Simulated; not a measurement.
# Na3MgPCO7: the cost of one run

Program: an electronic-structure code. Level of theory: DFT, PBE, plane-wave PAW, default files, scalar-relativistic, as far as a step names no other. These are calculated values, not measurements.

## Step 1: The structure to begin with

Symmetry: P2_1/m, No. 11, monoclinic system. The conventional cell has a = 5.156 Å, b = 6.616 Å, c = 8.827 Å, α = 90.00°, β = 90.31°, γ = 90.00°. Around Na (site symmetry 1) lie 6 O at 2.29 to 2.59 Å. Na (site symmetry m) has 5 O at 2.32 to 2.54 Å as nearest neighbours. Around Mg (site symmetry m) lie 6 O at 2.02 to 2.23 Å. Around P (site symmetry m) lie 4 O at 1.55 to 1.56 Å. C (site symmetry m) has 3 O at 1.29 to 1.30 Å as nearest neighbours. Around O (site symmetry m) lie 1 C at 1.30 Å. O (site symmetry m) is surrounded by 1 C at 1.29 Å. Only part of the 11 independent sites is listed.

Structure file:

```
CELL_PARAMETERS angstrom
5.15605 0.00000 0.00000
0.00000 6.61646 0.00000
-0.04746 0.00000 8.82650
ATOMIC_POSITIONS crystal
Na 0.74878 0.99431 0.26506
Na 0.25122 0.49431 0.73494
Na 0.25122 0.00569 0.73494
Na 0.74878 0.50569 0.26506
Na 0.76299 0.25000 0.91840
Na 0.23701 0.75000 0.08160
Mg 0.78218 0.75000 0.64657
Mg 0.21782 0.25000 0.35343
P 0.70736 0.25000 0.58515
P 0.29264 0.75000 0.41485
C 0.72994 0.75000 0.93686
C 0.27006 0.25000 0.06314
O 0.95734 0.75000 0.87474
O 0.04266 0.25000 0.12526
O 0.52669 0.75000 0.84925
O 0.47331 0.25000 0.15075
O 0.70627 0.75000 0.08218
O 0.29373 0.25000 0.91782
O 0.77929 0.43832 0.68195
O 0.22071 0.93832 0.31805
O 0.22071 0.56168 0.31805
O 0.77929 0.06168 0.68195
O 0.85034 0.25000 0.43166
O 0.14966 0.75000 0.56834
O 0.59089 0.75000 0.44616
O 0.40911 0.25000 0.55384
```

The earlier run gave: gap on the mesh 4.71 eV, largest force 0.014 eV/Å, pressure 2.5 GPa.

The printed gradients, by site:

| site | atoms | first shell | V_zz (10²¹ V/m²) | η | C_Q (MHz) |
| --- | --- | --- | --- | --- | --- |
| Na1 | 1, 2, 3, 4 | 7 O at 2.29–2.79 Å | -0.95 | 0.43 | -2.40 (²³Na) |
| Na5 | 5, 6 | 6 O at 2.32–2.74 Å | 1.74 | 0.77 | 4.37 (²³Na) |
| Mg | 7, 8 | 6 O at 2.02–2.23 Å | 0.58 | 0.13 | 2.80 (²⁵Mg) |
| P | 9, 10 | 4 O at 1.55–1.56 Å | 0.29 | 0.76 | – |
| C | 11, 12 | 3 O at 1.29–1.30 Å | 2.52 | 0.02 | – |
| O13 | 13, 14 | 1 C at 1.30 Å, 1 Mg at 2.20 Å, 1 Na at 2.32 Å; also 2 Na at 2.59 Å | 11.57 | 0.83 | -7.16 (¹⁷O) |
| O15 | 15, 16 | 1 C at 1.30 Å, 1 Mg at 2.23 Å, 2 Na at 2.43 Å; also 1 Na at 2.54 Å | 11.75 | 0.75 | -7.27 (¹⁷O) |
| O17 | 17, 18 | 1 C at 1.29 Å, 3 Na at 2.29–2.42 Å; also 1 Na at 2.74 Å | 11.74 | 0.94 | -7.26 (¹⁷O) |
| O19 | 19, 20, 21, 22 | 1 P at 1.55 Å, 1 Mg at 2.09 Å, angle 135°; also 3 Na at 2.43–2.79 Å | 8.59 | 0.06 | -5.31 (¹⁷O) |
| O23 | 23, 24 | 1 P at 1.55 Å, 1 Mg at 2.02 Å; also 2 Na at 2.30 Å, 1 Mg at 3.33 Å | 8.93 | 0.09 | -5.52 (¹⁷O) |
| O25 | 25, 26 | 1 P at 1.56 Å, 1 Mg at 2.02 Å, angle 129°; also 2 Na at 2.42 Å | 8.69 | 0.22 | -5.38 (¹⁷O) |

C_Q = eQV_zz/h, which is 24.18 MHz for Q = 1 b and V_zz = 10²¹ V/m²; η = (V_xx − V_yy)/V_zz. Nuclear quadrupole moments: year-2017 set (Pyykkö). A dash under C_Q marks elements without a common quadrupolar isotope.

## Step 2: Trying other settings (basis.xc_grid = 1)

input.yaml

```yaml
crystal:
  lattice:
    - [5.15605, 0.0, 0.0]
    - [0.0, 6.61646, 0.0]
    - [-0.0474637333, 0.0, 8.8265023849]
  atoms:
    - { symbol: Na, position: [0.7487816685, 0.9943072508, 0.2650579505] }
    - { symbol: Na, position: [0.2512183315, 0.4943072508, 0.7349420495] }
    - { symbol: Na, position: [0.2512183315, 0.0056927492, 0.7349420495] }
    - { symbol: Na, position: [0.7487816685, 0.5056927492, 0.2650579505] }
    - { symbol: Na, position: [0.7629879053, 0.25, 0.9183992491] }
    - { symbol: Na, position: [0.2370120947, 0.75, 0.0816007509] }
    - { symbol: Mg, position: [0.7821780495, 0.75, 0.6465685812] }
    - { symbol: Mg, position: [0.2178219505, 0.25, 0.3534314188] }
    - { symbol: P, position: [0.7073626726, 0.25, 0.5851522776] }
    - { symbol: P, position: [0.2926373274, 0.75, 0.4148477224] }
    - { symbol: C, position: [0.7299413904, 0.75, 0.9368604008] }
    - { symbol: C, position: [0.2700586096, 0.25, 0.0631395992] }
    - { symbol: O, position: [0.957337086, 0.75, 0.8747431827] }
    - { symbol: O, position: [0.042662914, 0.25, 0.1252568173] }
    - { symbol: O, position: [0.526694543, 0.75, 0.8492533122] }
    - { symbol: O, position: [0.473305457, 0.25, 0.1507466878] }
    - { symbol: O, position: [0.7062658107, 0.75, 0.0821835157] }
    - { symbol: O, position: [0.2937341893, 0.25, 0.9178164843] }
    - { symbol: O, position: [0.7792886295, 0.4383206051, 0.681954172] }
    - { symbol: O, position: [0.2207113705, 0.9383206051, 0.318045828] }
    - { symbol: O, position: [0.2207113705, 0.5616793949, 0.318045828] }
    - { symbol: O, position: [0.7792886295, 0.0616793949, 0.681954172] }
    - { symbol: O, position: [0.8503442988, 0.25, 0.431661246] }
    - { symbol: O, position: [0.1496557012, 0.75, 0.568338754] }
    - { symbol: O, position: [0.5908949073, 0.75, 0.4461606111] }
    - { symbol: O, position: [0.4091050927, 0.25, 0.5538393889] }
kpoints:
  mp_grid: { grid: [4, 3, 2] }
scf:
  occupations: { method: fermi_dirac, width: 0.02 }
hamiltonian:
  xc: pbe
  pseudopotentials: { kind: paw }
output:
  forces: true
  stress: true
  populations: true
  efg:
    quadrupole_moments_barn: { Na: 0.104, Mg: 0.1994, O: -0.02558 }
    contact_densities: true
basis:
  xc_grid: 1
```

Launch:

```bash
$ dft run input.yaml --threads 1 --pin off --max-ram 3072MiB --backend cpu --events-out ev --progress --plain --runs-dir out
```

Q: Estimate wall time and peak memory on 1 thread of Arm Neoverse V2, shared host.

About 34 s, with a peak of 0.73 GiB.
